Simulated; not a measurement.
Consider vertical energies of changing the electron count of CH7AlOSSi, SMILES [AlH2][O]CS[SiH3] (unnamed code's Python interface).

Contents of `ch7alossi.xyz`:
```text
12

Al   -1.07860    2.42420    1.19570
O    -1.44910    0.65000    0.97700
C    -0.43510    0.06850    0.22880
S    -0.67680   -1.69930    0.05920
Si    1.03790   -2.12370   -1.08540
H    -0.29320    3.01030    2.43870
H    -1.63740    3.50350    0.09440
H    -0.30180    0.53410   -0.78120
H     0.57080    0.19860    0.82210
H     1.02880   -1.32090   -2.28180
H     2.20660   -1.76180   -0.24500
H     1.10500   -3.53870   -1.38850
```

Script `ch7alossi_ip.py`:
```python
"""Vertical ionisation energy and electron affinity of CH7AlOSSi."""

import logging
import sys

import dft as az

logging.basicConfig(stream=sys.stdout, format="[%(levelname)s] %(message)s")
logger = logging.getLogger("run")
logger.setLevel(logging.INFO)


def energy(molecule, charge=0, unpaired=0):
    calc = (
        molecule.calculation()
        .basis(gaussian="def2-SVPD")
        .functional("pbe0", dispersion="d4")
        .scf(lower_state_search="light")
    )
    if charge:
        calc = calc.charge(charge)
    if unpaired:
        calc = calc.spin("collinear", total=unpaired)
    report = calc.run(threads=1, pin="off").report
    if report["published_state_doubts"]:
        print("  doubts:", report["published_state_doubts"])
    return report["free_energy_ev"]

system = az.Crystal.molecule_from_extxyz("ch7alossi.xyz")

# total-energy differences at one geometry
parent = energy(system, 0, 0)
cation = energy(system, 1, 1)
logger.info(f"E(N)   = {parent:.5f} eV")
logger.info(f"E(N-1) = {cation:.5f} eV  (1 unpaired)")
logger.info(f"vertical ionisation energy {cation - parent:.3f} eV")
anion = energy(system, -1, 1)
logger.info(f"E(N+1) = {anion:.5f} eV  (1 unpaired)")
logger.info(f"vertical electron affinity {parent - anion:.3f} eV" + ("" if anion < parent else " (unbound in this basis)"))
logger.info(f"fundamental gap IP - EA = {cation + anion - 2 * parent:.3f} eV")
```

What does it cost to change the electron count at this fixed geometry?

At this unrelaxed geometry removing an electron costs 8.89 eV and adding one releases 0.40 eV.

The run itself:

`python ch7alossi_ip.py` gives:
```text
[INFO] E(N)   = -28484.80477 eV
[INFO] E(N-1) = -28475.91856 eV  (1 unpaired)
[INFO] vertical ionisation energy 8.886 eV
[INFO] E(N+1) = -28485.20334 eV  (1 unpaired)
[INFO] vertical electron affinity 0.399 eV
[INFO] fundamental gap IP - EA = 8.488 eV
```

Reading the output:
- The settings weren't tested for convergence.
- The geometry is a force-field or estimated start, not a minimum of this method, and the basis set is short of its limit. All parts are taken at fixed geometry, without zero-point energy. At an unrelaxed start these energies can be a whole eV from those at the minimum, and a small affinity can change sign.
- Hardware and time: 41 s on 1 thread of Intel(R) Xeon(R) 6975P-C (Granite Rapids) (shared host), peak memory 0.73 GiB.

(Lines on the test bed's own set-up are left out of the output.)
